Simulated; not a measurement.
# Rb7Br: one candidate of a structure search, part 2 of 3

Aim: relax a trial structure of Rb7Br and see where it ends.

DFT PBE, scalar-relativistic, plane waves, PAW.

## (4) Final relaxation

The end of the coarse run is made exact in the group found at a tolerance of 0.06 Å and reduced to its primitive cell.

Input file input.yaml:

```yaml
crystal:
  lattice:
    - [0.0, 6.6397397026, 6.6397397026]
    - [6.6397397026, 0.0, 6.6397397026]
    - [6.6397397026, 6.6397397026, 0.0]
  atoms:
    - { symbol: Rb, position: [0.5, 0.5, 0.5] }
    - { symbol: Rb, position: [0.5, 0.0, 0.0] }
    - { symbol: Rb, position: [0.5, 0.0, 0.5] }
    - { symbol: Rb, position: [0.0, 0.5, 0.5] }
    - { symbol: Rb, position: [0.0, 0.5, 0.0] }
    - { symbol: Rb, position: [0.5, 0.5, 0.0] }
    - { symbol: Rb, position: [0.0, 0.0, 0.5] }
    - { symbol: Br, position: [0.0, 0.0, 0.0] }
basis:
  ecutwfc: 420
kpoints:
  mp_grid: { grid: [6, 6, 6] }
hamiltonian:
  xc: pbe
scf:
  occupations: { method: gaussian, width: 0.1 }
output:
  forces: true
  stress: true
  eigenvalues: true
  write_density: true
  write_potential: true
  elf: true
  volumetric_format: npy
relax:
  adjacent_minimum: "off"
  f_tol: 0.01
  max_steps: 80
  cell: { stress_tol: 0.05 }
```

Launch:

```sh
> dft run input.yaml --threads 1 --pin off --max-ram 2560MiB --backend cpu --events-out ev --progress --plain --runs-dir out
```

Standard output:

```text
Warning: RAYON_NUM_THREADS=1 ignored (pool sized by the plan → 1); use --threads N
Engine: dft, x86_64-unknown-linux-gnu
Pseudopotentials: kind: paw
Pseudopotential: Rb, paw, valence charge 9, recommended cutoff 420 eV (normal), Rb.paw
Pseudopotential: Br, paw, valence charge 7, recommended cutoff 420 eV (normal), Br.paw
Functional definition: PBE
  parameter kappa = 0.804
  parameter beta = 0.06672455060314922
  exchange = pbe_x(kappa = kappa, mu = beta*pi^2/3)
  correlation = pbe_c(beta = beta)
Crystal: 8 atoms, lattice volume = 585.441 Å³
Basis set: ecut = 420 eV, 11575 PW (Γ), exchange–correlation on 128×128×128 points (8 copies of the dense FFT grid, shifted against one another)
Bands: 43, of which v1, the nominal top of the filled ones, is band 35 counted from 1 (34 counted from 0)
Symmetry: 48 space group operations
Space group: Fm-3m (ITA 225), of the structure as read, at distance tolerance 8.4e-5 Å
k-points: 16 of 216
Non-local potential: Rb, projectors of the file, l = 0: 3, l = 1: 2, l = 2: 2
Non-local potential: Br, projectors of the file, l = 0: 2, l = 1: 2, l = 2: 2
PAW form: soft (Blöchl's): semilocal exchange-correlation on the pseudo side does not see the compensation charge
PAW one-centre angular grid: Rb, 110 points (default); XC on 64 Gauss nodes
PAW one-centre angular grid: Br, 110 points (default); XC on 64 Gauss nodes
Initial density: superposition of atomic densities (neutral atoms: chi_scale 0, normalization atom), corrected by the library's trained network
Initial wavefunctions: pseudopotential atomic-orbital guess
Functional: x = pbe(κ = 0.804, μ = 0.2195149727645171), c = pbe(β = 0.06672455060314922)
SCF iter   1: F=—  HF=-25656.717443 eV  |F-HF|=—  |Δ(HF+E_count)|=         —  Δρ=1.41e-3  dr2=7.08e-2  ethr=1.77e-3  ⟨swp⟩=14.2  Hψ=3567  notcnv=0
preconditioner: auto → Kerker (q_TF=auto, 1.915 Å⁻¹)  [metal: Δε(μ)=0.064 eV  Ē_g=2.780 eV  σ=0.100 eV  W_gap=0.35  n_scr=64 (ndim 8)  ℏωp=5.3 eV  f_vac=0.000  D(μ)=4.87/eV (n_scr^D=14)]
SCF iter   2: F=—  HF=-25656.716256 eV  |F-HF|=—  |Δ(HF+E_count)|=   1.19e-3  Δρ=9.80e-4  dr2=4.56e-2  ethr=1.01e-4  ⟨swp⟩=1.3  Hψ=898  notcnv=0
SCF iter   3: F=—  HF=-25656.711090 eV  |F-HF|=—  |Δ(HF+E_count)|=   5.17e-3  Δρ=4.74e-4  dr2=1.28e-2  ethr=6.51e-5  ⟨swp⟩=2.0  Hψ=754  notcnv=0  defer=2
SCF iter   4: F=—  HF=-25656.707871 eV  |F-HF|=—  |Δ(HF+E_count)|=   3.22e-3  Δρ=1.82e-4  dr2=1.25e-3  ethr=1.83e-5  ⟨swp⟩=2.0  Hψ=763  notcnv=0  defer=5
SCF iter   5: F=—  HF=-25656.707834 eV  |F-HF|=—  |Δ(HF+E_count)|=   3.69e-5  Δρ=9.75e-5  dr2=2.07e-4  ethr=1.79e-6  ⟨swp⟩=2.2  Hψ=959  notcnv=0  defer=4
SCF iter   6: F=—  HF=-25656.707826 eV  |F-HF|=—  |Δ(HF+E_count)|=   8.39e-6  Δρ=2.11e-5  dr2=6.56e-6  ethr=2.96e-7  ⟨swp⟩=2.0  Hψ=1128  notcnv=0  defer=4
SCF iter   7: F=—  HF=-25656.708041 eV  |F-HF|=—  |Δ(HF+E_count)|=   2.15e-4  Δρ=5.49e-6  dr2=4.57e-7  ethr=9.38e-9  ⟨swp⟩=2.9  Hψ=1001  notcnv=0  defer=7
SCF iter   8: F=-25656.708042 eV  HF=-25656.708042 eV  |F-HF|=7.16e-9  |Δ(HF+E_count)|=   5.03e-7  Δρ=1.70e-6  dr2=6.05e-8  ethr=1.43e-10  ⟨swp⟩=20.9  Hψ=5938  notcnv=0
SCF 1 converged in 8 iterations: F = -25656.708042 eV  dr2 = 6.05e-8
relax step   1: F+E_penalty+E_count = -25656.70804166 eV  Δ(F+E_penalty+E_count) = +0.000e0 eV  max|allowed force component| = 2.021e-29 eV/Å  Δτ_max = 0.0000 Å  P = +0.238 GPa  Ω = 585.441 Å³  (8 SCF iters, dr2 threshold 1.00e-7 eV, accepted)
Crystal: 8 atoms, lattice volume = 590.744 Å³
Initial density: handed on by an earlier stage of this run
Initial wavefunctions: those handed on with the density
iter 1 solved again at ethr=1.47e-6 eV; its pass at ethr=3.10e-3 eV (dr2=1.03e-3 eV) is discarded
SCF iter   1: F=—  HF=-25656.715438 eV  |F-HF|=—  |Δ(HF+E_count)|=         —  Δρ=1.87e-4  dr2=1.01e-3  ethr=1.47e-6  ⟨swp⟩=2.0  Hψ=3169  notcnv=0
preconditioner: auto → Kerker (q_TF=auto, 1.912 Å⁻¹)  [metal: Δε(μ)=0.076 eV  Ē_g=2.921 eV  σ=0.100 eV  W_gap=0.41  n_scr=64 (ndim 8)  ℏωp=5.3 eV  f_vac=0.000  D(μ)=5.20/eV (n_scr^D=14)]
SCF iter   2: F=—  HF=-25656.715234 eV  |F-HF|=—  |Δ(HF+E_count)|=   2.05e-4  Δρ=9.82e-5  dr2=4.57e-4  ethr=1.45e-6  ⟨swp⟩=2.0  Hψ=736  notcnv=0
SCF iter   3: F=—  HF=-25656.715108 eV  |F-HF|=—  |Δ(HF+E_count)|=   1.26e-4  Δρ=4.55e-5  dr2=1.27e-4  ethr=6.53e-7  ⟨swp⟩=2.0  Hψ=769  notcnv=0
SCF iter   4: F=—  HF=-25656.715291 eV  |F-HF|=—  |Δ(HF+E_count)|=   1.83e-4  Δρ=2.29e-5  dr2=1.18e-5  ethr=1.82e-7  ⟨swp⟩=2.0  Hψ=786  notcnv=0
SCF iter   5: F=—  HF=-25656.715293 eV  |F-HF|=—  |Δ(HF+E_count)|=   2.31e-6  Δρ=6.39e-6  dr2=8.00e-7  ethr=1.68e-8  ⟨swp⟩=2.0  Hψ=1150  notcnv=0
SCF iter   6: F=-25656.715294 eV  HF=-25656.715294 eV  |F-HF|=3.38e-8  |Δ(HF+E_count)|=   7.12e-7  Δρ=1.91e-6  dr2=8.15e-8  ethr=2.02e-10  ⟨swp⟩=13.9  Hψ=5695  notcnv=0
SCF 2 converged in 6 iterations: F = -25656.715294 eV  dr2 = 8.15e-8
relax step   2: F+E_penalty+E_count = -25656.71529372 eV  Δ(F+E_penalty+E_count) = -7.252e-3 eV  max|allowed force component| = 5.368e-29 eV/Å  Δτ_max = 0.0000 Å  P = +0.202 GPa  Ω = 590.744 Å³  energy of the carried Pulay correction = -2.099e-5 eV  (6 SCF iters, dr2 threshold 1.41e-7 eV, accepted)
Crystal: 8 atoms, lattice volume = 622.507 Å³
Basis set: ecut = 420 eV, 12051 PW (Γ), exchange–correlation on 128×128×128 points (8 copies of the dense FFT grid, shifted against one another)
iter 1 solved again at ethr=4.77e-5 eV; its pass at ethr=3.10e-3 eV (dr2=3.34e-2 eV) is discarded
SCF iter   1: F=—  HF=-25656.747749 eV  |F-HF|=—  |Δ(HF+E_count)|=         —  Δρ=1.04e-3  dr2=3.35e-2  ethr=4.77e-5  ⟨swp⟩=2.2  Hψ=3612  notcnv=0
preconditioner: auto → Kerker (q_TF=auto, 1.895 Å⁻¹)  [metal: Δε(μ)=0.060 eV  Ē_g=2.935 eV  σ=0.100 eV  W_gap=0.33  n_scr=64 (ndim 8)  ℏωp=5.2 eV  f_vac=0.000  D(μ)=5.54/eV (n_scr^D=14)]
SCF iter   2: F=—  HF=-25656.741937 eV  |F-HF|=—  |Δ(HF+E_count)|=   5.81e-3  Δρ=5.57e-4  dr2=1.57e-2  ethr=4.77e-5  ⟨swp⟩=2.0  Hψ=736  notcnv=0
SCF iter   3: F=—  HF=-25656.737365 eV  |F-HF|=—  |Δ(HF+E_count)|=   4.57e-3  Δρ=2.60e-4  dr2=4.26e-3  ethr=2.24e-5  ⟨swp⟩=2.0  Hψ=775  notcnv=0
SCF iter   4: F=—  HF=-25656.735630 eV  |F-HF|=—  |Δ(HF+E_count)|=   1.73e-3  Δρ=1.25e-4  dr2=3.94e-4  ethr=6.09e-6  ⟨swp⟩=1.9  Hψ=794  notcnv=0
SCF iter   5: F=—  HF=-25656.735734 eV  |F-HF|=—  |Δ(HF+E_count)|=   1.04e-4  Δρ=3.54e-5  dr2=2.37e-5  ethr=5.64e-7  ⟨swp⟩=2.1  Hψ=820  notcnv=0
SCF iter   6: F=—  HF=-25656.735991 eV  |F-HF|=—  |Δ(HF+E_count)|=   2.57e-4  Δρ=1.18e-5  dr2=2.49e-6  ethr=3.38e-8  ⟨swp⟩=2.1  Hψ=1139  notcnv=0
SCF iter   7: F=—  HF=-25656.735994 eV  |F-HF|=—  |Δ(HF+E_count)|=   2.75e-6  Δρ=3.74e-6  dr2=3.37e-7  ethr=3.56e-9  ⟨swp⟩=2.0  Hψ=1145  notcnv=0
SCF iter   8: F=-25656.735994 eV  HF=-25656.735994 eV  |F-HF|=5.85e-9  |Δ(HF+E_count)|=   1.15e-7  Δρ=1.52e-6  dr2=5.67e-8  ethr=1.46e-10  ⟨swp⟩=15.7  Hψ=5506  notcnv=0
SCF 3 converged in 8 iterations: F = -25656.735994 eV  dr2 = 5.67e-8
relax step   3: F+E_penalty+E_count = -25656.73599398 eV  Δ(F+E_penalty+E_count) = -2.070e-2 eV  max|allowed force component| = 2.058e-29 eV/Å  Δτ_max = 0.0000 Å  P = +0.016 GPa  Ω = 622.507 Å³  energy of the carried Pulay correction = -1.429e-4 eV  (8 SCF iters, dr2 threshold 1.02e-7 eV, accepted)
Basis set: ecut = 420 eV, 12051 PW (Γ), exchange–correlation on 144×144×144 points (8 copies of the dense FFT grid, shifted against one another)
Initial wavefunctions: pseudopotential atomic-orbital guess (no wavefunctions were taken with the density)
iter 1 solved again at ethr=2.12e-8 eV; its pass at ethr=3.10e-3 eV (dr2=1.48e-5 eV) is discarded
SCF iter   1: F=—  HF=-25656.735876 eV  |F-HF|=—  |Δ(HF+E_count)|=         —  Δρ=8.31e-6  dr2=1.03e-7  ethr=2.12e-8  ⟨swp⟩=7.3  Hψ=6568  notcnv=0
preconditioner: auto → Kerker (q_TF=auto, 1.895 Å⁻¹)  [metal: Δε(μ)=0.073 eV  Ē_g=2.812 eV  σ=0.100 eV  W_gap=0.39  n_scr=64 (ndim 8)  ℏωp=5.2 eV  f_vac=0.000  D(μ)=5.41/eV (n_scr^D=14)]
SCF iter   2: F=—  HF=-25656.736117 eV  |F-HF|=—  |Δ(HF+E_count)|=   2.41e-4  Δρ=4.47e-6  dr2=4.98e-8  ethr=1.47e-10  ⟨swp⟩=2.6  Hψ=1219  notcnv=0
SCF iter   3: F=—  HF=-25656.736117 eV  |F-HF|=—  |Δ(HF+E_count)|=   2.44e-7  Δρ=6.59e-7  dr2=8.90e-9  ethr=7.11e-11  ⟨swp⟩=2.0  Hψ=1134  notcnv=0
SCF iter   4: F=—  HF=-25656.736117 eV  |F-HF|=—  |Δ(HF+E_count)|=   1.23e-9  Δρ=3.06e-7  dr2=2.52e-9  ethr=1.27e-11  ⟨swp⟩=2.0  Hψ=737  notcnv=0
SCF iter   5: F=—  HF=-25656.736117 eV  |F-HF|=—  |Δ(HF+E_count)|=  2.40e-10  Δρ=1.22e-7  dr2=2.64e-10  ethr=3.60e-12  ⟨swp⟩=2.0  Hψ=833  notcnv=0
SCF iter   6: F=-25656.736117 eV  HF=-25656.736117 eV  |F-HF|=2.55e-11  |Δ(HF+E_count)|=  3.64e-12  Δρ=4.25e-8  dr2=5.87e-11  ethr=1.00e-12  ⟨swp⟩=13.8  Hψ=4338  notcnv=0
SCF 4 converged in 6 iterations: F = -25656.736117 eV  dr2 = 5.87e-11
relax step   4: F+E_penalty+E_count = -25656.73611732 eV  Δ(F+E_penalty+E_count) = -1.233e-4 eV  max|allowed force component| = 1.812e-29 eV/Å  Δτ_max = 0.0000 Å  P = +0.016 GPa  Ω = 622.507 Å³  stress off target by 1.56e-2 GPa  SCF on the basis re-selected at this cell (its energy is not comparable with the rows above)  (6 SCF iters)
basis re-selected at this cell: Δ(F+E_penalty+E_count) = -1.233e-4 eV, ΔP = -0.000 GPa vs the last step (what re-selecting the basis moved, of the pressure what is left beyond the Pulay correction that the steps carried, after the strain that the cell walked since its last selection, with what the two solves' SCF thresholds leave and, on support functions, any second-order correction that the steps lacked; it is no measure of the basis error at this ecutwfc). The dense FFT grid was sized anew with the basis: this SCF ran on 72×72×72 points, the steps before it on 64×64×64, so part of this shift can come from that change (see relax.cell in the input reference). This SCF's stress stands 1.56e-2 GPa from its target on what of the cell is left free (relax.cell.stress_tol is 5.00e-2 GPa) and its largest allowed force component is 1.81e-29 eV/Å (relax.f_tol is 1.00e-2 eV/Å): within both
SCF converged after 6 iterations
Free energy (F): -25656.736117 eV
Harris-Foulkes:  -25656.736117 eV  (|F-HF|=2.55e-11)
Internal energy: -25656.709063 eV  (E = F + TS)
E sigma→0 (E₀):  -25656.722590 eV
Entropy (-TS):   -0.027054 eV (-3.382 meV/atom)
Fermi energy:    2.365052 eV
--- Per-component energies (eV) ---
  E_band       = -839.983321
  E_kinetic    = 1468.946654
  E_local      = -5081.198944  (includes V_loc(G=0)·N_el)
  E_nonlocal   = 1285.294378
  E_hartree    = 1404.340553
  E_xc         = -1170.495252
  E_vxc        = -1051.196976  (∫ρ·V_xc dr)
  E_paw        = -20572.858289  (= ΣΔE_a)
  E_vpaw       = -270.509680  (= ΣTr[D̂ρ^β])
  E_aug_tail   = -0.000007  (compensation charges beyond the density's cutoff)
  E_ewald      = -2990.738156
  E_smearing   = -0.027054  (= −TS)
  E_closure    = 0.000000  (closes the sum)
  Σ components = -25656.736117   (vs F -25656.736117, Δ=0.00e0)
--- Forces (eV/Å), atoms counted from 1 ---
  atom   1  Rb     0.00000000    -0.00000000    -0.00000000
  atom   2  Rb     0.00000000    -0.00000000     0.00000000
  atom   3  Rb     0.00000000    -0.00000000    -0.00000000
  atom   4  Rb     0.00000000    -0.00000000    -0.00000000
  atom   5  Rb     0.00000000    -0.00000000    -0.00000000
  atom   6  Rb     0.00000000    -0.00000000    -0.00000000
  atom   7  Rb     0.00000000    -0.00000000    -0.00000000
  atom   8  Br     0.00000000    -0.00000000     0.00000000
  max |Σ_I F_I| component: 9.07e-29 eV/Å
--- Stress (GPa, compression-positive) ---
        0.015646       0.000000       0.000000
        0.000000       0.015646      -0.000000
        0.000000       0.000000       0.015646
  P = ⅓ Tr σ = 0.0156 GPa (0.156 kbar)
--- Band table (eV; the first three rows and the last of 16) ---
  k-point 0: bands = ["-26.6552", "-26.6499", "-26.6499", "-26.6499", "-26.6473", "-26.6473", "-26.4632", "-12.1526", "-10.8187", "-10.8060", "-10.8060", "-10.8060", "-10.7862", "-10.7862", "-10.7862", "-10.7329", "-10.7329", "-10.7329", "-10.6978", "-10.6978", "-10.6978", "-10.6869", "-10.6869", "-10.6869", "-10.6817", "-10.6817", "-10.5516", "-10.5516", "-10.5516", "-0.4336", "-0.4336", "-0.4336", "0.4213", "2.5957", "2.5957", "2.5957", "2.6970", "3.1043", "3.2267", "3.2267", "3.4530", "3.4530", "3.4530"]
  k-point 1: bands = ["-26.6549", "-26.6503", "-26.6497", "-26.6497", "-26.6475", "-26.6475", "-26.4632", "-12.1527", "-10.8132", "-10.8017", "-10.8011", "-10.8011", "-10.7847", "-10.7817", "-10.7817", "-10.7351", "-10.7351", "-10.7306", "-10.7016", "-10.7016", "-10.7001", "-10.6945", "-10.6874", "-10.6874", "-10.6842", "-10.6842", "-10.5557", "-10.5524", "-10.5524", "-0.4530", "-0.4372", "-0.4372", "0.5235", "2.2757", "2.6393", "2.6393", "2.6568", "3.1371", "3.1371", "3.2512", "3.5980", "3.5980", "3.6328"]
  k-point 2: bands = ["-26.6539", "-26.6512", "-26.6493", "-26.6493", "-26.6480", "-26.6480", "-26.4632", "-12.1531", "-10.8037", "-10.7944", "-10.7894", "-10.7894", "-10.7728", "-10.7704", "-10.7704", "-10.7398", "-10.7398", "-10.7243", "-10.7156", "-10.7152", "-10.7152", "-10.7064", "-10.6884", "-10.6884", "-10.6870", "-10.6870", "-10.5642", "-10.5541", "-10.5541", "-0.4866", "-0.4441", "-0.4441", "0.8012", "1.7538", "2.6120", "2.7259", "2.7259", "3.0606", "3.0606", "3.3486", "3.8260", "3.8260", "3.9250"]
  k-point 15: bands = ["-26.6522", "-26.6512", "-26.6499", "-26.6499", "-26.6486", "-26.6476", "-26.4632", "-12.1536", "-10.7821", "-10.7741", "-10.7726", "-10.7670", "-10.7667", "-10.7532", "-10.7506", "-10.7498", "-10.7429", "-10.7418", "-10.7382", "-10.7333", "-10.7193", "-10.7140", "-10.7038", "-10.7010", "-10.6919", "-10.6849", "-10.5659", "-10.5609", "-10.5585", "-0.4882", "-0.4705", "-0.4631", "1.4733", "1.5325", "1.8009", "2.2101", "2.8481", "3.3578", "3.3963", "3.7932", "4.0154", "4.0177", "4.2445"]
--- Relaxed structure (3 steps of the walk, 3 accepted, 1 SCFs on fresh bases) ---
  F+E_penalty+E_count = -25656.73611732 eV   max|allowed force component| = 1.812e-29 eV/Å   (the final SCF, on the basis selected at the relaxed cell)
  cell:  # Å, volume = 622.5069 Å³
    - [-1.926687549938645e-34, 6.7770089490668415, 6.7770089490668415]
    - [6.7770089490668415, -6.273676815502695e-34, 6.7770089490668415]
    - [6.7770089490668415, 6.7770089490668415, -1.3996350052860072e-33]
  atoms:
    - { symbol: Rb, position: [0.5, 0.5, 0.5] }
    - { symbol: Rb, position: [0.5, 0.0, 0.0] }
    - { symbol: Rb, position: [0.5, 0.0, 0.5] }
    - { symbol: Rb, position: [0.0, 0.5, 0.5] }
    - { symbol: Rb, position: [0.0, 0.5, 0.0] }
    - { symbol: Rb, position: [0.5, 0.5, 0.0] }
    - { symbol: Rb, position: [-5.180877734583856e-35, -5.180877734583856e-35, 0.5] }
    - { symbol: Br, position: [2.6626698995495686e-36, -2.7146014044888384e-36, -3.328337374585628e-36] }
```

Wall time 3.7 min (1 thread of Intel Xeon at 2.50GHz (Skylake/Cascade Lake), shared host); peak memory 0.91 GiB.

Step by step:

```csv
step,E - E(step 1) (eV/cell),largest force component (eV/Å),pressure (GPa),volume (Å³)
1,0.0000,0.0000,0.24,585.44
2,-0.0073,0.0000,0.20,590.74
3,-0.0280,0.0000,0.02,622.51
4,-0.0281,0.0000,0.02,622.51
```

Step 1 is the start. Step 4 repeats the geometry before it on a plane-wave basis chosen anew for that cell, so its energy need not be comparable with the rows above.

Lengths and angles in the start's conventional setting:

|  | before | after | change |
| --- | --- | --- | --- |
| a (Å) | 13.279 | 13.554 | +2.1 % |
| b (Å) | 13.279 | 13.554 | +2.1 % |
| c (Å) | 13.279 | 13.554 | +2.1 % |
| volume (Å³/atom) | 73.18 | 77.81 | +6.3 % |
| shortest distance (Å) | 4.695 | 4.792 | +2.1 % |
| space group (0.01 Å) | Fm-3m | Fm-3m | same |

Forces and stress were held to the start's 48 operations: a distortion of lower symmetry was not tested.

The maps below are laid out on this run's own conventional cell (a, b, c = 13.554, 13.554, 13.554 Å).

Density in a lattice plane of the grid's cell (edges 13.55 and 13.55 Å, at 0.000 of the third edge), which holds Rb and Br.

Ten even steps from ' ' (0.01 e/Å³) to '@' (1.99 e/Å³):
```
++==..                ==%%==                ..==
                                                
                                                
          ==%%==                  ==%%==        
        ..@@==@@..              ..@@==@@..      
          ==%%==                  ==%%==        
                                                
                                                
%%==                ..==++==..                ==
==@@..              ::++  ++::              ..@@
%%==                ..==++==..                ==
                                                
                                                
          ==%%==                  ==%%==        
        ..@@==@@..              ..@@==@@..      
          ==%%==                  ==%%==        
                                                
                                                
++==..                ==%%==                ..==
  ++::              ..@@==@@..              ::++
```
Columns run along the first of these edges and rows up along the second, over one cell in 24 and 20 even steps from the bottom left corner. Atoms in the plane (fractional): Rb at (0.00, 0.50), Rb at (0.50, 1.00), Rb at (0.25, 0.75), Rb at (0.75, 0.25), Rb at (0.25, 0.25), Rb at (0.75, 0.75), Br at (0.00, 0.00), Br at (0.50, 0.50).

ELF in the same plane.

Values, 12 rows by 12 columns:
```
0.83 0.60 0.03 0.06 0.27 0.11 0.71 0.11 0.27 0.06 0.03 0.60
0.09 0.03 0.15 0.74 0.11 0.27 0.17 0.27 0.11 0.74 0.15 0.03
0.17 0.06 0.74 0.00 0.74 0.06 0.17 0.06 0.74 0.00 0.74 0.06
0.17 0.27 0.11 0.74 0.15 0.03 0.09 0.03 0.15 0.74 0.11 0.27
0.71 0.11 0.27 0.06 0.03 0.60 0.83 0.60 0.03 0.06 0.27 0.11
0.00 0.71 0.17 0.17 0.09 0.83 0.03 0.83 0.09 0.17 0.17 0.71
0.71 0.11 0.27 0.06 0.03 0.60 0.83 0.60 0.03 0.06 0.27 0.11
0.17 0.27 0.11 0.74 0.15 0.03 0.09 0.03 0.15 0.74 0.11 0.27
0.17 0.06 0.74 0.00 0.74 0.06 0.17 0.06 0.74 0.00 0.74 0.06
0.09 0.03 0.15 0.74 0.11 0.27 0.17 0.27 0.11 0.74 0.15 0.03
0.83 0.60 0.03 0.06 0.27 0.11 0.71 0.11 0.27 0.06 0.03 0.60
0.03 0.83 0.09 0.17 0.17 0.71 0.00 0.71 0.17 0.17 0.09 0.83
```
Columns run along the first of these edges and rows up along the second, over one cell in 12 and 12 even steps from the bottom left corner. Atoms in the plane (fractional): Rb at (0.00, 0.50), Rb at (0.50, 1.00), Rb at (0.25, 0.75), Rb at (0.75, 0.25), Rb at (0.25, 0.25), Rb at (0.75, 0.75), Br at (0.00, 0.00), Br at (0.50, 0.50).

Both are smooth fields of the valence electrons: close to the nuclei they are not physical.

Maxima of ELF outside the ion cores: 0.88 in the shell around Br, 0.9 Å from Br.

## (5) Relaxation repeated from the relaxed cell

input.yaml, as its differences from that of step 4:

```diff
@@ -2,5 +2,5 @@
   lattice:
-    - [0.0, 6.6397397026, 6.6397397026]
-    - [6.6397397026, 0.0, 6.6397397026]
-    - [6.6397397026, 6.6397397026, 0.0]
+    - [0.0, 6.7770089491, 6.7770089491]
+    - [6.7770089491, 0.0, 6.7770089491]
+    - [6.7770089491, 6.7770089491, 0.0]
   atoms:
@@ -26,6 +26,2 @@
   eigenvalues: true
-  write_density: true
-  write_potential: true
-  elf: true
-  volumetric_format: npy
 relax:
```

Launch:

```sh
> dft run input.yaml --threads 1 --pin off --max-ram 2560MiB --backend cpu --events-out ev --progress --plain --runs-dir out
```

Standard output (excerpt; [...] marks lines left out):

```text
Warning: RAYON_NUM_THREADS=1 ignored (pool sized by the plan → 1); use --threads N
[...]
[... 4 set-up lines as earlier in the session ...]
[...]
Crystal: 8 atoms, lattice volume = 622.507 Å³
[...]
  atoms:
    - { symbol: Rb, position: [0.49999999999999994, 0.49999999999999994, 0.49999999999999994] }
    - { symbol: Rb, position: [0.49999999999999994, 0.0, 0.0] }
    - { symbol: Rb, position: [0.49999999999999994, 0.0, 0.4999999999999999] }
    - { symbol: Rb, position: [0.0, 0.49999999999999994, 0.4999999999999999] }
    - { symbol: Rb, position: [0.0, 0.49999999999999994, 0.0] }
    - { symbol: Rb, position: [0.49999999999999994, 0.49999999999999994, 0.0] }
    - { symbol: Rb, position: [0.0, 0.0, 0.49999999999999994] }
    - { symbol: Br, position: [0.0, 0.0, 0.0] }
```

It took 2 min on 1 thread of Intel Xeon at 2.50GHz (Skylake/Cascade Lake), shared host; peak memory 0.91 GiB.

Step by step:

```csv
step,E - E(step 1) (eV/cell),largest force component (eV/Å),pressure (GPa),volume (Å³)
1,0.0000,0.0000,0.02,622.51
2,0.0000,0.0000,0.02,622.51
```

Step 1 is the start. Step 2 repeats the geometry before it on a plane-wave basis chosen anew for that cell, so its energy need not be comparable with the rows above.

Lengths and angles in the start's conventional setting:

|  | before | after | change |
| --- | --- | --- | --- |
| a (Å) | 13.554 | 13.554 | 0.0 % |
| b (Å) | 13.554 | 13.554 | 0.0 % |
| c (Å) | 13.554 | 13.554 | 0.0 % |
| volume (Å³/atom) | 77.81 | 77.81 | 0.0 % |
| shortest distance (Å) | 4.792 | 4.792 | 0.0 % |
| space group (0.01 Å) | Fm-3m | Fm-3m | same |

The run keeps the 48 symmetry operations of the start, so it could not have lowered the symmetry.

(Continued in part 3 of 3.)
